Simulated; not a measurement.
# K2Te3: one candidate structure, part 3 of 3

Aim: relax K2Te3 from this start, A-type sesquioxide type (P-3m1, No. 164), and see where it ends.

DFT PBE, scalar-relativistic, plane waves, PAW. Earlier steps stand in the parts before.

### 4 Relaxing cell and atoms

input.yaml

```yaml
crystal:
  lattice:
    - [5.1208970173, 0.0, 0.0]
    - [-2.5604485086, 4.4348269071, 0.0]
    - [0.0, 0.0, 10.3131019742]
  atoms:
    - { symbol: K, position: [0.3333333333, 0.6666666667, 0.1704759926] }
    - { symbol: K, position: [0.6666666667, 0.3333333333, 0.8295240074] }
    - { symbol: Te, position: [0.0, 0.0, 0.0] }
    - { symbol: Te, position: [0.3333333333, 0.6666666667, 0.532478652] }
    - { symbol: Te, position: [0.6666666667, 0.3333333333, 0.467521348] }
basis:
  ecutwfc: 420
kpoints:
  mp_grid: { grid: [12, 12, 4] }
hamiltonian:
  xc: pbe
scf:
  occupations: { method: gaussian, width: 0.1 }
output:
  forces: true
  stress: true
  eigenvalues: true
  write_density: true
  write_potential: true
  elf: true
  volumetric_format: npy
relax:
  adjacent_minimum: "off"
  f_tol: 0.01
  max_steps: 80
  cell: { stress_tol: 0.05 }
```

Run with:

```bash
> dft run input.yaml --threads 1 --pin off --max-ram 2560MiB --backend cpu --events-out ev --progress --plain --runs-dir out
```

What it wrote:

```text
Warning: RAYON_NUM_THREADS=1 ignored (pool sized by the plan → 1); use --threads N
Engine: dft, aarch64-unknown-linux-gnu
Pseudopotentials: kind: paw
Pseudopotential: K, paw, valence charge 9, recommended cutoff 420 eV (normal), K.paw
Pseudopotential: Te, paw, valence charge 16, recommended cutoff 420 eV (normal), Te.paw
Functional definition: PBE
  parameter kappa = 0.804
  parameter beta = 0.06672455060314922
  exchange = pbe_x(kappa = kappa, mu = beta*pi^2/3)
  correlation = pbe_c(beta = beta)
Crystal: 5 atoms, lattice volume = 234.214 Å³
Basis set: ecut = 420 eV, 4625 PW (Γ), exchange–correlation on 72×72×144 points (8 copies of the dense FFT grid, shifted against one another)
Bands: 40, of which v1, the nominal top of the filled ones, is band 33 counted from 1 (32 counted from 0)
Symmetry: 12 space group operations
Space group: P-3m1 (ITA 164), of the structure as read, at distance tolerance 6.2e-5 Å
k-points: 69 of 576
Non-local potential: K, projectors of the file, l = 0: 3, l = 1: 2, l = 2: 2
Non-local potential: Te, projectors of the file, l = 0: 2, l = 1: 2, l = 2: 2, l = 3: 2
PAW form: soft (Blöchl's): semilocal exchange-correlation on the pseudo side does not see the compensation charge
PAW one-centre angular grid: K, 110 points (default); XC on 64 Gauss nodes
PAW one-centre angular grid: Te, 590 points (default); XC on 64 Gauss nodes
Initial density: superposition of atomic densities (neutral atoms: chi_scale 0, normalization atom), corrected by the library's trained network
Initial wavefunctions: pseudopotential atomic-orbital guess
Functional: x = pbe(κ = 0.804, μ = 0.2195149727645171), c = pbe(β = 0.06672455060314922)
SCF iter   1: F=—  HF=-24017.977450 eV  |F-HF|=—  |Δ(HF+E_count)|=         —  Δρ=6.67e-3  dr2=1.33e0  ethr=1.77e-3  ⟨swp⟩=9.5  Hψ=13034  notcnv=0  defer=23
preconditioner: auto → LDOS  [insulator: Δε(μ)=0.115 eV  Ē_g=11.223 eV  σ=0.100 eV  W_gap=0.58  n_scr=36 (ndim 8)  ℏωp=13.7 eV  f_vac=0.197  D(μ)=1.07/eV (n_scr^D=2)  ε∞_Penn≈2.5  β→1.0]
SCF iter   2: F=—  HF=-24018.468178 eV  |F-HF|=—  |Δ(HF+E_count)|=   4.91e-1  Δρ=2.28e-2  dr2=1.58e1  ethr=1.77e-3  ⟨swp⟩=3.3  Hψ=3954  notcnv=0  defer=106  recentre
SCF iter   3: F=—  HF=-24017.895692 eV  |F-HF|=—  |Δ(HF+E_count)|=   5.72e-1  Δρ=4.13e-3  dr2=5.00e-1  ethr=1.77e-3  ⟨swp⟩=3.1  Hψ=4100  notcnv=0  defer=46
SCF iter   4: F=—  HF=-24017.868699 eV  |F-HF|=—  |Δ(HF+E_count)|=   2.70e-2  Δρ=1.09e-3  dr2=2.76e-2  ethr=7.57e-4  ⟨swp⟩=1.3  Hψ=3234  notcnv=0  defer=91
SCF iter   5: F=—  HF=-24017.867800 eV  |F-HF|=—  |Δ(HF+E_count)|=   9.00e-4  Δρ=6.08e-4  dr2=1.01e-2  ethr=4.18e-5  ⟨swp⟩=1.2  Hψ=2783  notcnv=0  defer=90
SCF iter   6: F=—  HF=-24017.867390 eV  |F-HF|=—  |Δ(HF+E_count)|=   4.10e-4  Δρ=2.03e-4  dr2=9.39e-4  ethr=1.53e-5  ⟨swp⟩=1.0  Hψ=2649  notcnv=0  defer=90
SCF iter   7: F=—  HF=-24017.867349 eV  |F-HF|=—  |Δ(HF+E_count)|=   4.06e-5  Δρ=3.52e-5  dr2=2.88e-5  ethr=1.42e-6  ⟨swp⟩=1.3  Hψ=2678  notcnv=0  defer=90
SCF iter   8: F=—  HF=-24017.867331 eV  |F-HF|=—  |Δ(HF+E_count)|=   1.81e-5  Δρ=9.73e-6  dr2=3.14e-7  ethr=4.36e-8  ⟨swp⟩=2.0  Hψ=3284  notcnv=0  defer=90
SCF iter   9: F=—  HF=-24017.867331 eV  |F-HF|=—  |Δ(HF+E_count)|=   5.11e-8  Δρ=6.44e-6  dr2=6.45e-7  ethr=1.52e-10  ⟨swp⟩=18.0  Hψ=21422  notcnv=0
SCF iter  10: F=—  HF=-24017.867331 eV  |F-HF|=—  |Δ(HF+E_count)|=   3.81e-9  Δρ=3.76e-6  dr2=2.48e-7  ethr=4.76e-10  ⟨swp⟩=1.0  Hψ=2649  notcnv=0
SCF iter  11: F=-24017.867331 eV  HF=-24017.867331 eV  |F-HF|=5.53e-10  |Δ(HF+E_count)|=   1.09e-8  Δρ=5.99e-7  dr2=1.75e-9  ethr=1.52e-10  ⟨swp⟩=8.1  Hψ=14857  notcnv=0
SCF 1 converged in 11 iterations: F = -24017.867331 eV  dr2 = 1.75e-9
relax step   1: F+E_penalty+E_count = -24017.86733136 eV  Δ(F+E_penalty+E_count) = +0.000e0 eV  max|allowed force component| = 1.261e-1 eV/Å  Δτ_max = 0.0000 Å  P = +0.037 GPa  Ω = 234.214 Å³  (11 SCF iters, dr2 threshold 1.00e-7 eV, accepted)
Crystal: 5 atoms, lattice volume = 233.704 Å³
Basis set: ecut = 420 eV, 4601 PW (Γ), exchange–correlation on 72×72×144 points (8 copies of the dense FFT grid, shifted against one another)
Initial density: handed on by an earlier stage of this run
Initial wavefunctions: those handed on with the density
iter 1 solved again at ethr=5.38e-5 eV; its pass at ethr=3.10e-3 eV (dr2=3.55e-2 eV) is discarded
SCF iter   1: F=—  HF=-24017.873145 eV  |F-HF|=—  |Δ(HF+E_count)|=         —  Δρ=1.73e-3  dr2=3.73e-2  ethr=5.38e-5  ⟨swp⟩=1.4  Hψ=11284  notcnv=0
preconditioner: auto → LDOS  [metal: Δε(μ)=0.013 eV  Ē_g=11.148 eV  σ=0.100 eV  W_gap=0.07  n_scr=36 (ndim 8)  ℏωp=13.7 eV  f_vac=0.196  D(μ)=6.83/eV (n_scr^D=36)  β→1.0]
SCF iter   2: F=—  HF=-24017.870880 eV  |F-HF|=—  |Δ(HF+E_count)|=   2.26e-3  Δρ=1.30e-3  dr2=3.95e-3  ethr=5.38e-5  ⟨swp⟩=2.0  Hψ=5163  notcnv=0
SCF iter   3: F=—  HF=-24017.869599 eV  |F-HF|=—  |Δ(HF+E_count)|=   1.28e-3  Δρ=3.84e-4  dr2=5.42e-4  ethr=5.98e-6  ⟨swp⟩=2.0  Hψ=4909  notcnv=0
SCF iter   4: F=—  HF=-24017.869460 eV  |F-HF|=—  |Δ(HF+E_count)|=   1.40e-4  Δρ=8.48e-5  dr2=4.47e-5  ethr=8.22e-7  ⟨swp⟩=2.0  Hψ=4880  notcnv=0
SCF iter   5: F=—  HF=-24017.869456 eV  |F-HF|=—  |Δ(HF+E_count)|=   4.23e-6  Δρ=1.54e-5  dr2=8.40e-7  ethr=6.77e-8  ⟨swp⟩=2.9  Hψ=4595  notcnv=0
SCF iter   6: F=-24017.869456 eV  HF=-24017.869456 eV  |F-HF|=1.34e-7  |Δ(HF+E_count)|=   2.26e-7  Δρ=5.63e-6  dr2=1.80e-7  ethr=7.58e-10  ⟨swp⟩=13.4  Hψ=21023  notcnv=0
SCF 2 converged in 6 iterations: F = -24017.869456 eV  dr2 = 1.80e-7
relax step   2: F+E_penalty+E_count = -24017.86945573 eV  Δ(F+E_penalty+E_count) = -2.124e-3 eV  max|allowed force component| = 8.162e-2 eV/Å  Δτ_max = 0.0344 Å  P = -0.074 GPa  Ω = 233.704 Å³  energy of the carried Pulay correction = +3.194e-5 eV  (6 SCF iters, dr2 threshold 5.00e-7 eV, accepted)
Crystal: 5 atoms, lattice volume = 233.694 Å³
iter 1 solved again at ethr=3.72e-6 eV; its pass at ethr=3.10e-3 eV (dr2=2.46e-3 eV) is discarded
SCF iter   1: F=—  HF=-24017.870945 eV  |F-HF|=—  |Δ(HF+E_count)|=         —  Δρ=5.48e-4  dr2=2.43e-3  ethr=3.72e-6  ⟨swp⟩=2.0  Hψ=11369  notcnv=0
preconditioner: auto → LDOS  [metal: Δε(μ)=0.008 eV  Ē_g=11.159 eV  σ=0.100 eV  W_gap=0.04  n_scr=36 (ndim 8)  ℏωp=13.7 eV  f_vac=0.197  D(μ)=6.11/eV (n_scr^D=36)  β→1.0]
SCF iter   2: F=—  HF=-24017.870757 eV  |F-HF|=—  |Δ(HF+E_count)|=   1.87e-4  Δρ=4.66e-4  dr2=5.12e-4  ethr=3.68e-6  ⟨swp⟩=2.0  Hψ=4903  notcnv=0
SCF iter   3: F=—  HF=-24017.870577 eV  |F-HF|=—  |Δ(HF+E_count)|=   1.81e-4  Δρ=8.72e-5  dr2=3.27e-5  ethr=7.76e-7  ⟨swp⟩=2.0  Hψ=4913  notcnv=0
SCF iter   4: F=—  HF=-24017.870565 eV  |F-HF|=—  |Δ(HF+E_count)|=   1.17e-5  Δρ=1.36e-5  dr2=1.03e-6  ethr=4.95e-8  ⟨swp⟩=2.0  Hψ=4990  notcnv=0
SCF iter   5: F=-24017.870565 eV  HF=-24017.870565 eV  |F-HF|=1.79e-8  |Δ(HF+E_count)|=   2.39e-7  Δρ=3.65e-6  dr2=4.43e-8  ethr=6.31e-10  ⟨swp⟩=12.7  Hψ=20479  notcnv=0
SCF 3 converged in 5 iterations: F = -24017.870565 eV  dr2 = 4.43e-8
relax step   3: F+E_penalty+E_count = -24017.87056512 eV  Δ(F+E_penalty+E_count) = -1.109e-3 eV  max|allowed force component| = 1.315e-3 eV/Å  Δτ_max = 0.0126 Å  P = -0.013 GPa  Ω = 233.694 Å³  energy of the carried Pulay correction = +3.256e-5 eV  (5 SCF iters, dr2 threshold 4.16e-7 eV, accepted)
Initial wavefunctions: pseudopotential atomic-orbital guess (no wavefunctions were taken with the density)
iter 1 solved again at ethr=5.26e-7 eV; its pass at ethr=3.10e-3 eV (dr2=3.47e-4 eV) is discarded
SCF iter   1: F=—  HF=-24017.870530 eV  |F-HF|=—  |Δ(HF+E_count)|=         —  Δρ=4.17e-6  dr2=4.84e-8  ethr=5.26e-7  ⟨swp⟩=3.1  Hψ=19450  notcnv=0
eigensolver tolerance schedule: the retry pair's looser diagonalisation over-reported the residual by 7171.96 of it (diagonalisation noise at an unbounded share of the residual, at the tolerance the schedule requests for it); recorded, not acted on — ethr = c·dr2/N_el stays at c = 1.0e-1
preconditioner: auto → LDOS  [metal: Δε(μ)=0.008 eV  Ē_g=11.158 eV  σ=0.100 eV  W_gap=0.05  n_scr=36 (ndim 8)  ℏωp=13.7 eV  f_vac=0.198  D(μ)=6.26/eV (n_scr^D=36)  β→1.0]
SCF iter   2: F=—  HF=-24017.870530 eV  |F-HF|=—  |Δ(HF+E_count)|=   9.28e-8  Δρ=2.21e-6  dr2=1.07e-8  ethr=7.33e-11  ⟨swp⟩=3.6  Hψ=6428  notcnv=0
SCF iter   3: F=—  HF=-24017.870530 eV  |F-HF|=—  |Δ(HF+E_count)|=   7.54e-9  Δρ=1.36e-6  dr2=5.35e-9  ethr=1.63e-11  ⟨swp⟩=2.0  Hψ=4018  notcnv=0
SCF iter   4: F=—  HF=-24017.870530 eV  |F-HF|=—  |Δ(HF+E_count)|=  9.20e-10  Δρ=2.99e-7  dr2=1.82e-10  ethr=8.11e-12  ⟨swp⟩=2.0  Hψ=3766  notcnv=0
SCF iter   5: F=-24017.870530 eV  HF=-24017.870530 eV  |F-HF|=0.00e0  |Δ(HF+E_count)|=  4.00e-11  Δρ=8.24e-8  dr2=2.33e-11  ethr=1.00e-12  ⟨swp⟩=10.2  Hψ=15918  notcnv=0
SCF 4 converged in 5 iterations: F = -24017.870530 eV  dr2 = 2.33e-11
relax step   4: F+E_penalty+E_count = -24017.87053041 eV  Δ(F+E_penalty+E_count) = +3.472e-5 eV  max|allowed force component| = 1.383e-3 eV/Å  Δτ_max = 0.0000 Å  P = -0.013 GPa  Ω = 233.694 Å³  stress off target by 3.34e-2 GPa  SCF on the basis re-selected at this cell (its energy is not comparable with the rows above)  (5 SCF iters)
basis re-selected at this cell: Δ(F+E_penalty+E_count) = +3.472e-5 eV, ΔP = +0.000 GPa vs the last step (what re-selecting the basis moved, of the pressure what is left beyond the Pulay correction that the steps carried, after the strain that the cell walked since its last selection, with what the two solves' SCF thresholds leave and, on support functions, any second-order correction that the steps lacked; it is no measure of the basis error at this ecutwfc). This SCF's stress stands 3.34e-2 GPa from its target on what of the cell is left free (relax.cell.stress_tol is 5.00e-2 GPa) and its largest allowed force component is 1.38e-3 eV/Å (relax.f_tol is 1.00e-2 eV/Å): within both
SCF converged after 5 iterations
Free energy (F): -24017.870530 eV
Harris-Foulkes:  -24017.870530 eV  (|F-HF|=0.00e0)
Internal energy: -24017.839223 eV  (E = F + TS)
E sigma→0 (E₀):  -24017.854877 eV
Entropy (-TS):   -0.031308 eV (-6.262 meV/atom)
Fermi energy:    3.678153 eV
--- Per-component energies (eV) ---
  E_band       = -1216.656311
  E_kinetic    = 1047.473935
  E_local      = -6695.564849  (includes V_loc(G=0)·N_el)
  E_nonlocal   = -905.302010
  E_hartree    = 3587.024503
  E_xc         = -641.506133
  E_vxc        = -639.657644  (∫ρ·V_xc dr)
  E_paw        = -15550.547042  (= ΣΔE_a)
  E_vpaw       = -1197.653994  (= ΣTr[D̂ρ^β])
  E_aug_tail   = -0.000612  (compensation charges beyond the density's cutoff)
  E_ewald      = -4859.417015
  E_smearing   = -0.031308  (= −TS)
  E_closure    = -0.000000  (closes the sum)
  Σ components = -24017.870530   (vs F -24017.870530, Δ=0.00e0)
--- Forces (eV/Å), atoms counted from 1 ---
  atom   1  K     -0.00000000     0.00000000     0.00138301
  atom   2  K      0.00000000     0.00000000    -0.00138301
  atom   3  Te     0.00000000     0.00000000     0.00000000
  atom   4  Te    -0.00000000     0.00000000    -0.00039328
  atom   5  Te     0.00000000    -0.00000000     0.00039328
  max |Σ_I F_I| component: 1.85e-17 eV/Å
--- Stress (GPa, compression-positive) ---
       -0.033407       0.000000       0.000000
        0.000000      -0.033407      -0.000000
       -0.000000      -0.000000       0.028509
  P = ⅓ Tr σ = -0.0128 GPa (-0.128 kbar)
--- Band table (eV; the first three rows and the last of 69) ---
  k-point 0: bands = ["-33.7665", "-33.7665", "-33.7344", "-33.7344", "-33.5674", "-33.5674", "-33.5630", "-33.5630", "-33.5195", "-33.4952", "-31.0311", "-31.0311", "-31.0053", "-31.0053", "-30.9931", "-26.0883", "-26.0855", "-9.6910", "-9.5911", "-9.5789", "-9.5789", "-9.5733", "-9.5733", "-9.0540", "-5.4503", "-5.1965", "-0.0838", "-0.0838", "0.5724", "3.0086", "3.0381", "3.4206", "3.4206", "3.7590", "3.7590", "6.2508", "8.1653", "8.9730", "9.1396", "9.1396"]
  k-point 1: bands = ["-33.7665", "-33.7665", "-33.7344", "-33.7344", "-33.5674", "-33.5674", "-33.5630", "-33.5630", "-33.5195", "-33.4952", "-31.0311", "-31.0311", "-31.0053", "-31.0053", "-30.9931", "-26.0883", "-26.0855", "-9.6782", "-9.6070", "-9.5789", "-9.5789", "-9.5733", "-9.5733", "-9.0506", "-5.4512", "-5.1963", "-0.0839", "-0.0839", "0.5870", "2.7616", "3.2575", "3.4260", "3.4260", "3.7527", "3.7527", "6.4950", "7.9587", "8.6804", "9.1177", "9.1177"]
  k-point 2: bands = ["-33.7665", "-33.7665", "-33.7344", "-33.7344", "-33.5674", "-33.5674", "-33.5630", "-33.5630", "-33.5195", "-33.4952", "-31.0311", "-31.0311", "-31.0053", "-31.0053", "-30.9931", "-26.0883", "-26.0855", "-9.6519", "-9.6364", "-9.5788", "-9.5788", "-9.5734", "-9.5734", "-9.0472", "-5.4522", "-5.1961", "-0.0840", "-0.0840", "0.6020", "2.6462", "3.3444", "3.4317", "3.4317", "3.7461", "3.7461", "7.0294", "7.3188", "8.6579", "9.0634", "9.0634"]
  k-point 68: bands = ["-33.7860", "-33.7500", "-33.7500", "-33.7127", "-33.5705", "-33.5705", "-33.5688", "-33.5634", "-33.5024", "-33.5024", "-31.0311", "-31.0311", "-31.0053", "-31.0053", "-30.9930", "-26.0858", "-26.0858", "-9.6315", "-9.6233", "-9.6233", "-9.5881", "-9.5837", "-9.5837", "-7.6720", "-7.6720", "-5.0556", "-1.2220", "1.0004", "1.0004", "3.0255", "3.0255", "3.3794", "3.3794", "3.4087", "5.2888", "7.7181", "7.9336", "7.9336", "8.2108", "9.2557"]
--- Relaxed structure (3 steps of the walk, 3 accepted, 1 SCFs on fresh bases) ---
  F+E_penalty+E_count = -24017.87053041 eV   max|allowed force component| = 1.383e-3 eV/Å   (the final SCF, on the basis selected at the relaxed cell)
  cell:  # Å, volume = 233.6936 Å³
    - [5.110873696169604, -2.8811123288066172e-11, -4.263897689407602e-20]
    - [-2.5554368480598515, 4.426146456430954, 2.7454131357240047e-31]
    - [-8.587169695119491e-20, -4.9578047349258475e-20, 10.330608833968354]
  atoms:
    - { symbol: K, position: [0.3333333333333333, 0.6666666666666666, 0.1714060541976155] }
    - { symbol: K, position: [0.6666666666666665, 0.3333333333333333, 0.8285939458023843] }
    - { symbol: Te, position: [-1.3443945741361e-35, -1.0712091577945255e-34, -9.055679078826712e-72] }
    - { symbol: Te, position: [0.3333333333333333, 0.6666666666666666, 0.5345906147969304] }
    - { symbol: Te, position: [0.6666666666666665, 0.3333333333333333, 0.4654093852030694] }
```

It took 2.6 min on 1 thread of Arm Neoverse V1, shared host; peak memory 0.74 GiB.

Step by step:

| step | E - E(step 1) (eV/cell) | largest force component (eV/Å) | pressure (GPa) | volume (Å³) |
| --- | --- | --- | --- | --- |
| 1 | 0.0000 | 0.1261 | 0.04 | 234.21 |
| 2 | -0.0021 | 0.0816 | -0.07 | 233.70 |
| 3 | -0.0032 | 0.0013 | -0.01 | 233.69 |
| 4 | -0.0032 | 0.0014 | -0.01 | 233.69 |

Step 1 is the start. Step 4 repeats the geometry before it on a plane-wave basis chosen anew for that cell, so its energy need not be comparable with the rows above.

|  | before | after | change |
| --- | --- | --- | --- |
| a (Å) | 5.121 | 5.111 | -0.2 % |
| b (Å) | 5.121 | 5.111 | -0.2 % |
| c (Å) | 10.313 | 10.331 | +0.2 % |
| volume (Å³/atom) | 46.84 | 46.74 | -0.2 % |
| shortest distance (Å) | 3.031 | 3.036 | +0.2 % |
| space group (0.01 Å) | P-3m1 | P-3m1 | same |

The run keeps the 12 symmetry operations of the start, so it could not have lowered the symmetry.

Density in a lattice plane of the grid's cell (edges 5.11 and 10.33 Å, at 0.333 of the third edge), which holds K and Te.

Values in e/Å³, 12 rows by 6 columns:
```
 0.06  0.09  0.06  0.13  0.71  0.14
 0.03  0.02  0.03  0.88  4.18  0.94
 0.01  0.01  0.01  0.17  1.05  0.18
 0.02  0.03  0.02  0.03  0.05  0.03
 0.08  0.10  0.08  0.17  0.36  0.17
 0.13  0.13  0.14  0.70 10.02  0.78
 0.08  0.05  0.08  0.58  6.11  0.62
 0.02  0.01  0.02  0.11  0.24  0.11
 0.01  0.02  0.01  0.01  0.02  0.01
 0.03  0.06  0.03  0.01  0.01  0.01
 0.06  0.11  0.06  0.02  0.01  0.02
 0.10  0.18  0.10  0.03  0.02  0.03
```
Columns run along the first of these edges and rows up along the second, over one cell in 6 and 12 even steps from the bottom left corner. Atoms in the plane (fractional): K at (0.67, 0.83), Te at (0.67, 0.47).

ELF in the same plane.

Values, 12 rows by 6 columns:
```
0.35 0.70 0.34 0.18 0.78 0.20
0.03 0.32 0.03 0.83 0.60 0.81
0.01 0.02 0.01 0.51 0.84 0.50
0.09 0.31 0.10 0.05 0.07 0.05
0.24 0.50 0.26 0.64 0.74 0.63
0.32 0.47 0.34 0.48 0.03 0.47
0.24 0.26 0.26 0.54 0.17 0.54
0.09 0.02 0.10 0.76 0.85 0.75
0.01 0.02 0.01 0.06 0.28 0.07
0.03 0.04 0.03 0.02 0.01 0.02
0.35 0.35 0.35 0.11 0.02 0.12
0.65 0.73 0.66 0.08 0.01 0.11
```
Columns run along the first of these edges and rows up along the second, over one cell in 6 and 12 even steps from the bottom left corner. Atoms in the plane (fractional): K at (0.67, 0.83), Te at (0.67, 0.47).

Both are smooth fields of the valence electrons: close to the nuclei they are not physical.

The highest ELF values outside the cores: 0.87 beside Te, off the lines to its neighbours, 1.4 Å from Te.

### 5 A run with other settings

input.yaml

```yaml
crystal:
  lattice:
    - [5.1108736962, 0.0, 0.0]
    - [-2.5554368481, 4.4261464564, 0.0]
    - [0.0, 0.0, 10.330608834]
  atoms:
    - { symbol: K, position: [0.3333333333, 0.6666666667, 0.1714060542] }
    - { symbol: K, position: [0.6666666667, 0.3333333333, 0.8285939458] }
    - { symbol: Te, position: [0.0, 0.0, 0.0] }
    - { symbol: Te, position: [0.3333333333, 0.6666666667, 0.5345906148] }
    - { symbol: Te, position: [0.6666666667, 0.3333333333, 0.4654093852] }
basis:
  ecutwfc: 420
kpoints:
  mp_grid: { grid: [12, 12, 4] }
hamiltonian:
  xc: pbe
scf:
  occupations: { method: gaussian, width: 0.1 }
  convergence: { dr2_threshold: 0.0001 }
output:
  forces: true
  eigenvalues: true
  stress: true
```

Run with:

```bash
> dft run input.yaml --threads 1 --pin off --max-ram 2560MiB --backend cpu --events-out ev --progress --plain --runs-dir out
```

What it wrote (excerpt; [...] marks lines left out):

```text
Warning: scf.convergence.dr2_threshold = 1e-4 eV is looser than this run's default, which is 1e-7 eV or tighter. The error in the forces grows as the threshold's square root, so leave the key out unless less accurate forces are enough
Warning: output.stress: scf.convergence.dr2_threshold = 1e-4 eV is looser than the 5e-10 eV advised for a printed stress (1e-10 eV for each atom of the cell: 5). What an SCF threshold leaves in a stress goes as its square root, and in the free energy as the threshold itself, and one [...]
Warning: RAYON_NUM_THREADS=1 ignored (pool sized by the plan → 1); use --threads N
[...]
Pseudopotentials: kind: paw
[...]
SCF converged after 7 iterations
Free energy (F): -24017.870476 eV
[...]
E sigma→0 (E₀):  -24017.854750 eV
Entropy (-TS):   -0.031452 eV (-6.290 meV/atom)
Fermi energy:    3.678944 eV
[...]
--- Forces (eV/Å), atoms counted from 1 ---
  atom   1  K     -0.00000000     0.00000000     0.00609102
  atom   2  K      0.00000000     0.00000000    -0.00609102
  atom   3  Te     0.00000000     0.00000000     0.00000000
  atom   4  Te     0.00000000     0.00000000     0.00136970
  atom   5  Te    -0.00000000     0.00000000    -0.00136970
[...]
--- Stress (GPa, compression-positive) ---
       -0.031658      -0.000000       0.000000
        0.000000      -0.031658       0.000000
        0.000000       0.000000       0.033375
  P = ⅓ Tr σ = -0.0100 GPa (-0.100 kbar)
--- Band table (eV; the first three rows and the last of 69) ---
[...]
```

Wall time 35 s (1 thread of Arm Neoverse V1, shared host); peak memory 0.7 GiB.

### 6 A look at that input

The program finished normally, with warnings (force scf threshold loose, published levels not confirmed, stress scf threshold loose). Its log warns: «scf.convergence.dr2_threshold = 1e-4 eV is looser than this run's default, which is 1e-7 eV or tighter. The error in the forces grows as the threshold's square root ...»

In the input, scf.convergence.dr2_threshold is 0.0001. With so loose a criterion, "converged" says little: forces and stress carry the leftover error to first order.

To undo it: delete scf.convergence.dr2_threshold (the default then holds).

| run | ending | energy change | pressure (GPa) | gap (eV) | force (eV/Å) | cycles | time |
| --- | --- | --- | --- | --- | --- | --- | --- |
| step 4 | converged | 0 | 0.0 | 0.00 | 0.00 | - | 2.6 min |
| altered | converged | 0.0 meV/atom | 0.0 | 0.00 | 0.01 | 7 | 35 s |

Same state: the changed convergence setting leaves the energy within 0.5 meV/atom.

### 7 Results

The summary covers parts 1 to 3. Changes of volume or cell count from the first structure of part 1.

Formation energies count from the elements, computed with the same settings in runs not shown here.

| quantity | value |
| --- | --- |
| cell | a = 5.111 Å, b = 5.111 Å, c = 10.331 Å, α = 90.00°, β = 90.00°, γ = 120.00° |
| space group | P-3m1 (No. 164) |
| volume | 46.74 Å³/atom |
| gap on the mesh | none (metal) |
| formation energy from the elements | -0.482 eV/atom |

What this shows: The space group stayed P-3m1, and from the first guess the volume went from 37.83 to 46.74 Å³/atom. With -0.48 eV/atom it lies under the elements, which doesn't yet make it stable against other compounds of them. The runs treat Te without spin-orbit coupling.
